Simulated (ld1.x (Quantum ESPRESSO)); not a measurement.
# Pseudopotential generation for Ni: PAW, PBEsol

Aim: build the potential from the settings below, then test how well it stands in for the atom: other configurations, scattering, ghost states and the plane-wave cutoff that it needs.

Method: ld1.x (Quantum ESPRESSO) 7.5, PBEsol, scalar-relativistic.

## 1. Starting point

Typed settings, in words:

* element: nickel (Ni, Z = 28)
* type: PAW
* frozen core: [Ne]
* valence charge: 18
* reference configuration: 3s2 3p6 3d8 4s2 4p0
* partial waves: 3s (bound): rcut 1.00, rcutus 1.30 bohr; 4s (bound): rcut 1.00, rcutus 1.30 bohr; 3p (bound): rcut 1.10, rcutus 1.25 bohr; 4p (bound, empty): rcut 1.10, rcutus 1.25 bohr; 3d (bound): rcut 1.10, rcutus 1.25 bohr; 3d channel at 1.3 Ry: rcut 1.10, rcutus 1.25 bohr; 4f channel at 0.05 Ry: rcut 1.00, rcutus 1.20 bohr; 4f channel at 2.6 Ry: rcut 1.00, rcutus 1.20 bohr
* local potential: all-electron potential smoothed inside 1.05 bohr (lloc = -1)
* core correction: not asked for
* augmentation charge: BESSEL, radius 0.80 bohr

An earlier all-electron run gives the scale for the radii.

All-electron outer shells of the reference configuration (PBEsol, scalar-relativistic, ld1.x):

```tsv
shell	level (eV)	outermost node (bohr)	outermost maximum (bohr)
2s	-980.86	0.07	0.21
2p	-844.17	–	0.16
3s	-110.78	0.30	0.64
3p	-71.25	0.27	0.65
3d	-8.90	–	0.63
4s	-5.66	0.92	2.24
4p	-1.19	1.00	3.14
```

## 2. The generation run

Contents of Ni.in:

```
 &input
   title='Ni', zed=28., rel=1, dft='PBESOL', iswitch=3,
   config='[Ar] 3d8 4s2 4p0 4f-2',
   nld=4, rlderiv=1.40, eminld=-10.0, emaxld=5.0, deld=0.04
 /
 &inputp
   pseudotype=3, lpaw=.true., tm=.true., lloc=-1, rcloc=1.05,
   nlcc=.false.,
   which_augfun='BESSEL', rmatch_augfun=0.80,
   file_pseudopw='Ni.UPF', file_wfcaegen='ae.wfc', file_wfcncgen='nc.wfc', file_beta='beta', file_chi='chi', file_wfcusgen='us.wfc'
 /
8
3S  1  0   2.00   0.00  1.00  1.30  0.0
4S  2  0   2.00   0.00  1.00  1.30  0.0
3P  2  1   6.00   0.00  1.10  1.25  0.0
4P  3  1   0.00   0.00  1.10  1.25  0.0
3D  3  2   8.00   0.00  1.10  1.25  0.0
3D  3  2   0.00   1.30  1.10  1.25  0.0
4F  4  3  -2.00   0.05  1.00  1.20  0.0
4F  4  3  -2.00   2.60  1.00  1.20  0.0
 &test
   configts(1)='3s2 3p6 3d8 4s2 4p0'
 /
```

Command:

```console
$ ld1.x < Ni.in > Ni.out
```

The output, Ni.out (without the banner and most projector matrices):

```text
     Program LD1 v.7.5
     --------------------------- All-electron run ----------------------------

     Ni
     scalar relativistic calculation

     atomic number is 28.00
     dft =PBESOL   lsd =0 sic =0 latt =0  beta=0.20 tr2=1.0E-14
     Exchange-correlation= PBESOL
                           (   1   4  10   8   0   0   0)
     mesh =1195 r(mesh) =  98.77016 a.u. xmin = -7.00 dx = 0.01250
     1 Ry =  13.60569312 eV, c = 137.03599908

     n l     nl                  e(Ry)          e(Ha)          e(eV)
     1 0     1S 1( 2.00)      -603.0081      -301.5041     -8204.3437
     2 0     2S 1( 2.00)       -72.0919       -36.0459      -980.8602
     2 1     2P 1( 6.00)       -62.0452       -31.0226      -844.1684
     3 0     3S 1( 2.00)        -8.1420        -4.0710      -110.7772
     3 1     3P 1( 6.00)        -5.2371        -2.6186       -71.2545
     3 2     3D 1( 8.00)        -0.6542        -0.3271        -8.9004
     4 0     4S 1( 2.00)        -0.4162        -0.2081        -5.6621
     4 1     4P 1( 0.00)        -0.0876        -0.0438        -1.1922

     final scf error:  5.1E-15 reached in  39 iterations

     Etot =   -3038.473244 Ry,   -1519.236622 Ha,  -41340.534517 eV

     Ekin =    3080.334450 Ry,    1540.167225 Ha,   41910.085242 eV
     Encl =   -7295.645835 Ry,   -3647.822917 Ha,  -99262.318363 eV
     Eh   =    1300.641018 Ry,     650.320509 Ha,   17696.122551 eV
     Exc  =    -123.802877 Ry,     -61.901438 Ha,   -1684.423945 eV

     normalization and overlap integrals

     s(1S/1S) =  1.000000  <r> =   0.0541  <r2> =    0.0039  r(max) =   0.0353
     s(2S/2S) =  1.000000  <r> =   0.2451  <r2> =    0.0709  r(max) =   0.2055
     s(2P/2P) =  1.000000  <r> =   0.2154  <r2> =    0.0570  r(max) =   0.1641
     s(3S/3S) =  1.000000  <r> =   0.7406  <r2> =    0.6339  r(max) =   0.6410
     s(3P/3P) =  1.000000  <r> =   0.7790  <r2> =    0.7171  r(max) =   0.6491
     s(3D/3D) =  1.000000  <r> =   1.0113  <r2> =    1.3894  r(max) =   0.6252
     s(4S/4S) =  1.000000  <r> =   2.7945  <r2> =    9.1358  r(max) =   2.2374
     s(4P/4P) =  1.000000  <r> =   4.3319  <r2> =   22.9842  r(max) =   3.1355

     ------------------------ End of All-electron run ------------------------

     --------------------- Generating PAW atomic setup --------------------

      Generating local potential from pseudized AE potential:
      Matching radius rcloc =   1.0500

      Local pseudo, rcloc= 1.044 Estimated cut-off energy=    22.83 Ry

      Computing core charge for PAW:

       r > 0.35 : true rho core
       r < 0.35 : rho core = a sin(br)/r    a=  64.77  b=   7.53

      Integrated core pseudo-charge :   4.09
      Wfc-us  3S rcutus= 1.307  Estimated cut-off energy=    32.14 Ry
      Wfc-us  4S rcutus= 1.307  Estimated cut-off energy=    66.11 Ry
      Wfc-us  3P rcutus= 1.243  Estimated cut-off energy=    54.20 Ry
      Wfc-us  4P rcutus= 1.243  Estimated cut-off energy=   100.19 Ry
      Wfc-us  3D rcutus= 1.243  Estimated cut-off energy=    74.69 Ry
      Wfc-us  3D rcutus= 1.243  Estimated cut-off energy=   102.28 Ry
      Wfc-us  4F rcutus= 1.213  Estimated cut-off energy=    94.52 Ry
      Wfc-us  4F rcutus= 1.213  Estimated cut-off energy=    96.46 Ry

     Required augmentation: BESSEL   radius:    0.800000
     Suggested rho cutoff for augmentation: 239.91 Ry

     Estimated PAW energy = -426.014899 Ryd

     The PAW screened D coefficients
     6.33563     4.77657     0.00000     0.00000     0.00000     0.00000
     0.00000     0.00000
     4.77657     2.14374     0.00000     0.00000     0.00000     0.00000
     0.00000     0.00000
     0.00000     0.00000    -1.81982     0.20314     0.00000     0.00000
     0.00000     0.00000
     0.00000     0.00000     0.20314    -0.02368     0.00000     0.00000
     0.00000     0.00000
     0.00000     0.00000     0.00000     0.00000    -1.75645    -0.98446
     0.00000     0.00000
     0.00000     0.00000     0.00000     0.00000    -0.98446    -0.55597
     0.00000     0.00000
     0.00000     0.00000     0.00000     0.00000     0.00000     0.00000
    -0.04896    -0.05947
     0.00000     0.00000     0.00000     0.00000     0.00000     0.00000
    -0.05947    -0.06758

     The PAW descreened D coefficients (US)
     4.23079    -0.94674     0.00000     0.00000     0.00000     0.00000
     0.00000     0.00000
    -0.94674    -1.41920     0.00000     0.00000     0.00000     0.00000
     0.00000     0.00000
     0.00000     0.00000     5.20947    -0.60697     0.00000     0.00000
     0.00000     0.00000
     0.00000     0.00000    -0.60697    -0.60072     0.00000     0.00000
     0.00000     0.00000
     0.00000     0.00000     0.00000     0.00000     7.78826     5.32612
     0.00000     0.00000
     0.00000     0.00000     0.00000     0.00000     5.32612     3.65232
     0.00000     0.00000
     0.00000     0.00000     0.00000     0.00000     0.00000     0.00000
    -0.15332    -0.14210
     0.00000     0.00000     0.00000     0.00000     0.00000     0.00000
    -0.14210    -0.12311

     ------------------- End of pseudopotential generation -------------------

     [... the all-electron block is printed once more ...]


     Computing logarithmic derivative in   1.40013
     Computing logarithmic derivative in   1.40013
     Computing the partial wave expansion
     R is outside the sphere for l=    0 j= 0.00
     R is outside the sphere for l=    0 j= 0.00
     R is outside the sphere for l=    1 j= 0.00
     R is outside the sphere for l=    1 j= 0.00
     R is outside the sphere for l=    2 j= 0.00
     R is outside the sphere for l=    2 j= 0.00
     R is outside the sphere for l=    3 j= 0.00
     R is outside the sphere for l=    3 j= 0.00

     ---------------------- Testing the pseudopotential ----------------------

     Ni
     scalar relativistic calculation

     atomic number is 28.00   valence charge is 18.00
     dft = SLA  PW   PSX  PSC   lsd =0 sic =0 latt =0  beta=0.20 tr2=1.0E-14
     mesh =1195 r(mesh) =  98.77016 xmin = -7.00 dx = 0.01250

     n l     nl             e AE (Ry)        e PS (Ry)    De AE-PS (Ry)
     1 0     3S   1( 2.00)       -8.14198       -8.14193       -0.00005
     2 1     3P   1( 6.00)       -5.23711       -5.23707       -0.00004
     3 2     3D   1( 8.00)       -0.65417       -0.65415       -0.00003
     2 0     4S   1( 2.00)       -0.41616       -0.41615       -0.00001
     3 1     4P   1( 0.00)       -0.08762       -0.08762       -0.00001

     eps = 7.3E-15  iter =  7

     Etot =   -3038.473244 Ry,   -1519.236622 Ha,  -41340.534517 eV
     Etotps =  -426.014910 Ry,    -213.007455 Ha,   -5796.228127 eV

     Ekin =     380.518549 Ry,     190.259275 Ha,    5177.218610 eV
     Encl =    -979.092654 Ry,    -489.546327 Ha,  -13321.234190 eV
     Ehrt =     296.362247 Ry,     148.181123 Ha,    4032.213784 eV
     Ecxc =    -123.803052 Ry,     -61.901526 Ha,   -1684.426331 eV

     ---------------------- End of pseudopotential test ----------------------
```

Run time: 2.5 s. Hardware: 1 thread of Neoverse-V1, shared host. This counts the later configuration tests of the new file too.

Partial waves on a coarse radial grid (AE all-electron, PS pseudo):

```
r (bohr)    4s AE    4s PS    3s AE   3s PS
   0.065   0.0158   0.1565   0.0678  0.2249
   0.130  -0.1449   0.3024  -0.5913  0.4420
   0.195  -0.1540   0.4280  -0.6491  0.6438
   0.260  -0.0607   0.5256  -0.2958  0.8239
   0.325   0.0614   0.5900   0.1852  0.9768
   0.390   0.1675   0.6189   0.6259  1.0985
   0.455   0.2390   0.6130   0.9578  1.1864
   0.520   0.2727   0.5757   1.1689  1.2399
   0.585   0.2728   0.5123   1.2741  1.2599
   0.650   0.2465   0.4297   1.2974  1.2486
   0.715   0.2011   0.3351   1.2627  1.2099
   0.780   0.1431   0.2354   1.1907  1.1483
   0.845   0.0779   0.1364   1.0970  1.0694
   0.910   0.0092   0.0426   0.9932  0.9785
   0.975  -0.0598  -0.0435   0.8872  0.8814
   1.040  -0.1271  -0.1208   0.7841  0.7830
   1.105  -0.1913  -0.1898   0.6872  0.6877
   1.170  -0.2516  -0.2515   0.5981  0.5986
   1.235  -0.3072  -0.3073   0.5176  0.5177
   1.300  -0.3581  -0.3581   0.4458  0.4458
   1.365  -0.4041  -0.4041   0.3825  0.3825
   1.430  -0.4452  -0.4452   0.3271  0.3271
   1.495  -0.4817  -0.4817   0.2789  0.2789
   1.560  -0.5138  -0.5138   0.2372  0.2372
   1.625  -0.5416  -0.5416   0.2014  0.2014
   1.690  -0.5655  -0.5655   0.1706  0.1706
```

(Part 1 of 2 ends here.)
